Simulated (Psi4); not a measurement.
**CH3BeI (BeMeI): a chain of runs**

Wanted: a structure relaxation (PBEh-3c/def2-mSVP), then the harmonic vibrations of CH3BeI (BeMeI). 

The results are computed with Psi4 1.11.

### Step 1. The system as given

The species is CH3BeI (6 atoms), meant as a singlet with charge 0. As SMILES, `[CH3][Be][I]`. Geometry: a GFN2-xTB relaxation, a rough one for these elements and not checked as a minimum. The run starts from this shape.

Bond lengths: Be1–C2 1.714 Å, Be1–I6 2.205 Å, C2–H3 1.090 Å, C2–H4 1.091 Å, C2–H5 1.091 Å. Angles: C2–Be1–I6 179.1°, Be1–C2–H3 114.6°, Be1–C2–H4 113.9°, Be1–C2–H5 114.0°, H3–C2–H4 104.4°, H3–C2–H5 104.4°, H4–C2–H5 104.4°.

### Step 2. A structure relaxation at PBEh-3c/def2-mSVP (density fitting, core potential) (run 1)

File calc.py:

```python
import psi4

psi4.set_memory(1600000000)
psi4.set_num_threads(1)
psi4.set_output_file('psi4.out', False)

mol = psi4.geometry("""
0 1
Be    -0.013650     0.011770    -0.998360
C      0.001220     0.001830     0.715750
H     -0.428300     0.890080     1.178630
H      0.999710    -0.074000     1.147770
H     -0.549550    -0.828280     1.159440
I     -0.009430    -0.001390    -3.203220
units angstrom
""")

psi4.set_options({
    'reference': 'rks',
    'geom_maxiter': 60,
})

e, wfn = psi4.optimize('pbeh-3c', return_wfn=True)
print(f'pbeh-3c energy: {e:.10f} Eh')
print(mol.to_string(dtype='xyz', units='Angstrom'))
```

Run with:

```
$ python calc.py
```

psi4.out:

```text
[...]
    !!!  WARNING: ECP capability is in beta. Please check occupations closely.  !!!
[...]
  Running in c1 symmetry.
[...]
  Nuclear repulsion =   72.855287696062291
[...]
  Multiplicity = 1
[...]
  Nalpha       = 19
  Nbeta        = 19
[...]
    Number of basis functions: 56
[...]
   @DF-RKS iter   1:  -352.03849424310079   -3.26985e+00   1.27984e-02 ADIIS/DIIS
[...]
    !!!  WARNING: ECP capability is in beta. Please check occupations closely.  !!!
[...]
   @DF-RKS iter   6:  -352.32213584913865   -3.97904e-13   2.30874e-09 DIIS
[...]
    Orbital Energies [Eh]
    ---------------------
    Doubly Occupied:
       1A    -10.408083     2A     -7.089472     3A     -5.066373
       4A     -5.059809     5A     -5.059809     6A     -4.233945
       7A     -2.021834     8A     -2.018890     9A     -2.018890
      10A     -2.012960    11A     -2.012960    12A     -0.765042
      13A     -0.761552    14A     -0.449306    15A     -0.449299
      16A     -0.398978    17A     -0.361963    18A     -0.321853
      19A     -0.321851
[...]
  @DF-RKS Final Energy:  -352.32213584913865
   => Energetics <=
    Nuclear Repulsion Energy =             73.8967773111669857
    One-Electron Energy =                -737.5458703843430612
    Two-Electron Energy =                 330.2300967635611642
    DFT Exchange-Correlation Energy =     -18.9039731893058054
    Empirical Dispersion Energy =           0.0008336497821005
    VV10 Nonlocal Energy =                  0.0000000000000000
    Total Energy =                       -352.3221358491386468
[...]
 Multipole Moments:
 ------------------------------------------------------------------------------------
     Multipole            Electronic (a.u.)      Nuclear  (a.u.)        Total (a.u.)
 ------------------------------------------------------------------------------------
 L = 1.  Multiply by 2.5417464519 to convert [e a0] to [Debye]
 Dipole X            :         -0.1956902            0.1952300           -0.0004602
 Dipole Y            :          0.0502193           -0.0480048            0.0022144
 Dipole Z            :        -46.3761586           46.8448234            0.4686649
 Magnitude           :                                                    0.4686703
[...]
  -Total Gradient:
     Atom            X                  Y                   Z
    ------   -----------------  -----------------  -----------------
       1       -0.000090037878     0.000098623030    -0.000065017774
       2        0.000018492593    -0.000015496646     0.000130815473
       3        0.000013286371    -0.000025281252    -0.000004207274
       4        0.000006650902    -0.000003429062    -0.000047167333
       5        0.000002861345    -0.000000789768    -0.000036600230
       6        0.000048935423    -0.000055028491     0.000013735856
[...]
    Final optimized geometry and variables:
    Molecular point group: c1
    Full point group: C1
    Geometry (in Angstrom), charge = 0, multiplicity = 1:
    BE           0.003262053157     0.002435980464     1.657753957296
    C            0.014562173800    -0.004169883990     3.331725845871
    H           -0.425978999312     0.905008073147     3.746532431709
    H            1.029257172058    -0.077806373623     3.729182487025
    H           -0.549493653771    -0.846741553302     3.737747043152
    I           -0.002035780824     0.000376486810    -0.521824794367
[...]
```

The script printed:

```text
Optimizer: Optimization complete!
pbeh-3c energy: -352.3221358491 Eh
6
0 1 BeCH3I
Be                    0.003262053157     0.002435980464     1.657753957296
C                     0.014562173800    -0.004169883990     3.331725845871
H                    -0.425978999312     0.905008073147     3.746532431709
H                     1.029257172058    -0.077806373623     3.729182487025
H                    -0.549493653771    -0.846741553302     3.737747043152
I                    -0.002035780824     0.000376486810    -0.521824794367
```

Run time: 12 s. Hardware: 1 thread of AMD EPYC 9R45 (Zen 5), shared host; peak memory 0.44 GiB.

Steps, from the record of the run:

| step | energy from the first frame kept (eV) | largest force (eV/Å) |
| --- | --- | --- |
| 0 | 0.0000 | 0.4340 |
| 1 | -0.0362 | 0.2282 |
| 2 | -0.0376 | 0.0997 |
| 3 | -0.0377 | 0.0087 |
| 4 | -0.0378 | 0.0076 |

After the run. Bond lengths: Be1–C2 1.674 Å, Be1–I6 2.180 Å, C2–H3 1.092 Å, C2–H4 1.092 Å, C2–H5 1.092 Å. Angles: C2–Be1–I6 179.6°, Be1–C2–H3 111.9°, Be1–C2–H4 111.7°, Be1–C2–H5 111.8°, H3–C2–H4 107.0°, H3–C2–H5 107.0°, H4–C2–H5 107.0°.

### Step 3. The harmonic vibrations at PBEh-3c/def2-mSVP (density fitting, core potential) (run 2)

File calc.inp:

```
memory 1600 mb

molecule m {
  0 1
  Be
  C 1 R2
  H 2 R3 1 A3
  H 2 R4 3 A4 1 D4
  H 2 R5 3 A5 4 D5
  I 1 R6 4 A6 2 D6

  R2 = 1.674023
  R3 = 1.092129
  A3 = 111.94983
  R4 = 1.092245
  A4 = 107.01676
  D4 = 122.75106
  R5 = 1.092217
  A5 = 107.0193
  D5 = 114.42914
  R6 = 2.179586
  A6 = 153.71542
  D6 = -179.40847
  symmetry c1
}

set t 298.15
set rotational_symmetry_number 3

e_tot = frequency('pbeh-3c')
print_variables()
```

Run with:

```
$ psi4 calc.inp calc.out -n 1
```

calc.out:

```text
[...]
    !!!  WARNING: ECP capability is in beta. Please check occupations closely.  !!!
[...]
  Running in c1 symmetry.
[...]
  Nuclear repulsion =   73.896785206914302
[...]
  Multiplicity = 1
[...]
  Nalpha       = 19
  Nbeta        = 19
[...]
    Number of basis functions: 56
[...]
   @DF-RKS iter   1:  -352.04420433830791   -3.27924e+00   1.27627e-02 ADIIS/DIIS
[...]
   @DF-RKS iter  10:  -352.32213504120642   -3.97904e-12   4.30185e-09 DIIS
[...]
    Orbital Energies [Eh]
    ---------------------
    Doubly Occupied:
       1A    -10.408178     2A     -7.089474     3A     -5.066375
       4A     -5.059811     5A     -5.059810     6A     -4.233981
       7A     -2.021836     8A     -2.018893     9A     -2.018892
      10A     -2.012962    11A     -2.012962    12A     -0.765036
      13A     -0.761481    14A     -0.449316    15A     -0.448983
      16A     -0.399000    17A     -0.362069    18A     -0.321853
      19A     -0.321851
[...]
  @DF-RKS Final Energy:  -352.32213504120642
   => Energetics <=
    Nuclear Repulsion Energy =             73.8911055232428708
    One-Electron Energy =                -737.5348796179334840
    Two-Electron Energy =                 330.2245679675770589
    DFT Exchange-Correlation Energy =     -18.9037619635953966
    Empirical Dispersion Energy =           0.0008330495024873
    VV10 Nonlocal Energy =                  0.0000000000000000
    Total Energy =                       -352.3221350412064226
[...]
 Multipole Moments:
 ------------------------------------------------------------------------------------
     Multipole            Electronic (a.u.)      Nuclear  (a.u.)        Total (a.u.)
 ------------------------------------------------------------------------------------
 L = 1.  Multiply by 2.5417464519 to convert [e a0] to [Debye]
 Dipole X            :         -0.0479873            0.0488933            0.0009060
 Dipole Y            :          0.1704251           -0.1759991           -0.0055740
 Dipole Z            :        -46.3798381           46.8488700            0.4690319
 Magnitude           :                                                    0.4690659
[...]
  -Total Gradient:
     Atom            X                  Y                   Z
    ------   -----------------  -----------------  -----------------
       1       -0.000034050469    -0.000169166717    -0.000095369569
       2       -0.000531067033    -0.000280657674    -0.000270474790
       3        0.000060365886     0.000060980599     0.000016364130
       4        0.000054028245     0.000042444697    -0.000027472919
       5        0.000463980781     0.000271902154     0.000362228922
       6       -0.000013099852     0.000074775668     0.000006369817
[...]
  ==> Harmonic Vibrational Analysis <==
[...]
  Freq [cm^-1]                 202.3116            203.1393            355.5031
[...]
  IR activ [km/mol]             9.7614              9.9107             10.3439
[...]
  Freq [cm^-1]                 713.6718            715.0026           1058.3532
[...]
  IR activ [km/mol]            68.6542             68.0465             188.9101
[...]
  Freq [cm^-1]                1315.8586           1504.2055           1505.0456
[...]
  IR activ [km/mol]            87.0180              4.5204              4.4987
[...]
  Freq [cm^-1]                3105.1775           3187.6803           3188.4042
[...]
  IR activ [km/mol]             0.0320              4.4157              4.4231
[...]
  Total E_0, Enthalpy at 0 [K]                                                         -352.28328317 [Eh]
[...]
  Total H, Enthalpy at  298.15 [K]                                                     -352.27777470 [Eh]
[...]
  Total G, Gibbs energy at  298.15 [K]                                                 -352.31027670 [Eh]
[...]
```

Standard output:

```text
Warning: used thermodynamics relations inappropriate for low-frequency modes: ['202.3116' '203.1393' '355.5031']
```

Run time: 74 s. Hardware: 1 thread of AMD EPYC 9R45 (Zen 5), shared host; peak memory 0.43 GiB.

### Step 4. Results

| quantity | value |
| --- | --- |
| run 1, PBEh-3c/def2-mSVP: total energy at the end | -352.32214 Eh |
| run 1, PBEh-3c/def2-mSVP: dipole moment | 1.19 D |
| run 1, PBEh-3c/def2-mSVP: HOMO energy | -8.76 eV |
| run 1, PBEh-3c/def2-mSVP: LUMO energy | 0.12 eV |
| run 1, PBEh-3c/def2-mSVP: HOMO–LUMO gap | 8.88 eV |
| run 2, PBEh-3c/def2-mSVP: lowest harmonic wavenumber | 202 cm⁻¹ |
| run 2, PBEh-3c/def2-mSVP: highest harmonic wavenumber | 3188 cm⁻¹ |
| run 2, PBEh-3c/def2-mSVP: zero-point energy | 102.0 kJ/mol |
| run 2, PBEh-3c/def2-mSVP: ideal-gas entropy at 298.15 K (symmetry number 3 as used) | 68.4 cal/(mol K) |

**Reading.** The optimisation (run 1, PBEh-3c/def2-mSVP) took 5 steps and changed the energy by -0.038 eV. All 12 modes (run 2, PBEh-3c/def2-mSVP) are real, so the shape is a minimum at this level.
